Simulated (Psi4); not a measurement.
# RbF (SMILES [F][Rb]) at BHLYP/def2-TZVP (core potential)

Aim: the vertical singlet–triplet gap of RbF at BHLYP/def2-TZVP (core potential), from 2 runs. 

The results are computed with Psi4 1.11.

2 further runs of the same task are left out: 2 set aside as unsound or not needed.

### Step 1. Starting point

RbF has 2 atoms, charge 0, and is taken as a singlet. SMILES: `[F][Rb]`. The coordinates come from a PBE0-D4/def2-TZVP relaxation.

Bond lengths: F1–Rb2 2.340 Å.

### Step 2. Energy and forces at BHLYP/def2-TZVP (core potential)

Input file run.py:

```python
import psi4

psi4.set_memory('1600 MB')
psi4.set_num_threads(1)
psi4.set_output_file('psi4.out', False)

geom = psi4.geometry("""
0 1
F
Rb 1 2.33953
symmetry c1
no_reorient
no_com
""")

psi4.set_options({
    'puream': True,
    'e_convergence': 1e-09,
    'd_convergence': 1e-08,
    'scf_type': 'pk',
    'dft_radial_points': 99,
    'dft_spherical_points': 590,
})

e_tot, wfn = psi4.gradient("bhhlyp/def2-TZVP", return_wfn=True)
print('gradient / Eh bohr^-1')
print(e_tot.np.round(6))
print(f'energy = {wfn.energy():.10f} Eh')
```

Command:

```bash
$ python run.py
```

psi4.out:

```text
[...]
    !!!  WARNING: ECP capability is in beta. Please check occupations closely.  !!!
[...]
  Running in c1 symmetry.
[...]
  Nuclear repulsion =   18.321352606835561
[...]
  Multiplicity = 1
[...]
  Nalpha       = 9
  Nbeta        = 9
[...]
    Number of basis functions: 64
[...]
   @RKS iter   1:  -123.79789572241764   -8.10918e-01   9.73586e-03 ADIIS/DIIS
[...]
   @RKS iter  10:  -123.94355935865613   -3.51008e-12   6.01812e-09 DIIS
[...]
    Orbital Energies [Eh]
    ---------------------
    Doubly Occupied:
       1A    -25.058408     2A     -1.374902     3A     -1.074898
       4A     -0.695141     5A     -0.695141     6A     -0.681209
       7A     -0.289546     8A     -0.289286     9A     -0.289286
[...]
  @RKS Final Energy:  -123.94355935865613
   => Energetics <=
    Nuclear Repulsion Energy =             18.3213526068355606
    One-Electron Energy =                -218.3083777498879954
    Two-Electron Energy =                  83.4823300330255194
    DFT Exchange-Correlation Energy =      -7.4388642486292005
    Empirical Dispersion Energy =           0.0000000000000000
    VV10 Nonlocal Energy =                  0.0000000000000000
    Total Energy =                       -123.9435593586561311
[...]
 Multipole Moments:
 ------------------------------------------------------------------------------------
     Multipole            Electronic (a.u.)      Nuclear  (a.u.)        Total (a.u.)
 ------------------------------------------------------------------------------------
 L = 1.  Multiply by 2.5417464519 to convert [e a0] to [Debye]
 Dipole X            :         -0.0000000            0.0000000           -0.0000000
 Dipole Y            :         -0.0000000            0.0000000           -0.0000000
 Dipole Z            :         28.8581388          -25.2397745            3.6183644
 Magnitude           :                                                    3.6183644
[...]
  -Total Gradient:
     Atom            X                  Y                   Z
    ------   -----------------  -----------------  -----------------
       1       -0.000000000006    -0.000000000000     0.000427780831
       2        0.000000000006     0.000000000000    -0.000402727099
[...]
```

On the terminal:

```text
gradient / Eh bohr^-1
[[-0.       -0.        0.000428]
 [ 0.        0.       -0.000403]]
energy = -123.9435593587 Eh
```

Wall time 8.7 s (1 thread of AMD EPYC 7R43 (Zen 3), shared host); peak memory 0.4 GiB.

### Step 3. The triplet, same level

Input file calc.dat:

```
memory 1600 MB

molecule molecule1 {
  0 3
  F      0.000000     0.000000    -0.070970
  Rb     0.000000     0.000000     2.268560
  symmetry c1
}

set basis def2-TZVP
set reference uks
set puream true
set e_convergence 1e-09
set d_convergence 1e-08
set scf_type pk
set dft_radial_points 99
set dft_spherical_points 590
set maxiter 100

result, w = gradient("bhhlyp", return_wfn=True)
print_variables()
```

Command:

```bash
$ psi4 -i calc.dat -o calc.out -n 1
```

calc.out:

```text
[...]
    !!!  WARNING: ECP capability is in beta. Please check occupations closely.  !!!
[...]
  Running in c1 symmetry.
[...]
  Nuclear repulsion =   18.321352606835564
[...]
  Multiplicity = 3
[...]
  Nalpha       = 10
  Nbeta        = 8
[...]
    Number of basis functions: 64
[...]
   @UKS iter   1:  -123.73714911840405   -7.50172e-01   3.22814e-03 ADIIS/DIIS
[...]
   @UKS iter  11:  -123.76460333845192   -3.25713e-11   7.84096e-09 DIIS
[...]
   @S^2 Observed:                2.002495574E+00
[...]
    Orbital Energies [Eh]
    ---------------------
    Alpha Occupied:
       1A    -25.466063     2A     -1.471026     3A     -1.403139
       4A     -0.783472     5A     -0.719814     6A     -0.719814
       7A     -0.674739     8A     -0.636362     9A     -0.636362
      10A     -0.112098
    Alpha Virtual:
      11A     -0.005346    12A     -0.005346    13A     -0.000997
      14A      0.022211    15A      0.022501    16A      0.022501
      17A      0.023025    18A      0.023025    19A      0.035288
      20A      0.075687    21A      0.075687    22A      0.076531
      23A      0.079533    24A      0.079533    25A      0.087157
[...]
  @UKS Final Energy:  -123.76460333845192
   => Energetics <=
    Nuclear Repulsion Energy =             18.3213526068355641
    One-Electron Energy =                -214.7897599793306256
    Two-Electron Energy =                  80.0105827527244742
    DFT Exchange-Correlation Energy =      -7.3067787186813371
    Empirical Dispersion Energy =           0.0000000000000000
    VV10 Nonlocal Energy =                  0.0000000000000000
    Total Energy =                       -123.7646033384519200
[...]
 Multipole Moments:
 ------------------------------------------------------------------------------------
     Multipole            Electronic (a.u.)      Nuclear  (a.u.)        Total (a.u.)
 ------------------------------------------------------------------------------------
 L = 1.  Multiply by 2.5417464519 to convert [e a0] to [Debye]
 Dipole X            :          0.0000004            0.0000000            0.0000004
 Dipole Y            :          0.0000000            0.0000000            0.0000000
 Dipole Z            :         24.6368110          -25.2397745           -0.6029635
 Magnitude           :                                                    0.6029635
[...]
  -Total Gradient:
     Atom            X                  Y                   Z
    ------   -----------------  -----------------  -----------------
       1       -0.000000005713    -0.000000000203     0.029075502477
       2        0.000000005739     0.000000000204    -0.029063986519
[...]
```

It took 13 s on 1 thread of AMD EPYC 7R43 (Zen 3), shared host; peak memory 0.4 GiB.

### Step 4. Summary of results

Level: BHLYP/def2-TZVP (core potential).

| quantity | value |
| --- | --- |
| singlet: total energy | -123.94356 Eh |
| singlet: dipole moment | 9.20 D |
| singlet: HOMO energy | -7.87 eV |
| singlet: LUMO energy | -0.88 eV |
| singlet: HOMO–LUMO gap | 6.99 eV |
| singlet: largest force on an atom | 0.022 eV/Å |
| triplet: total energy | -123.76460 Eh |
| triplet: dipole moment | 1.53 D |
| triplet: HOMO energy (highest over α and β) | -3.05 eV |
| triplet: ⟨S²⟩ | 2.002 |
| triplet: largest force on an atom | 1.495 eV/Å |
| vertical energy of the triplet above the singlet | 4.870 eV |

**Reading.** At this shape the triplet lies 4.87 eV (112 kcal/mol) above the singlet.
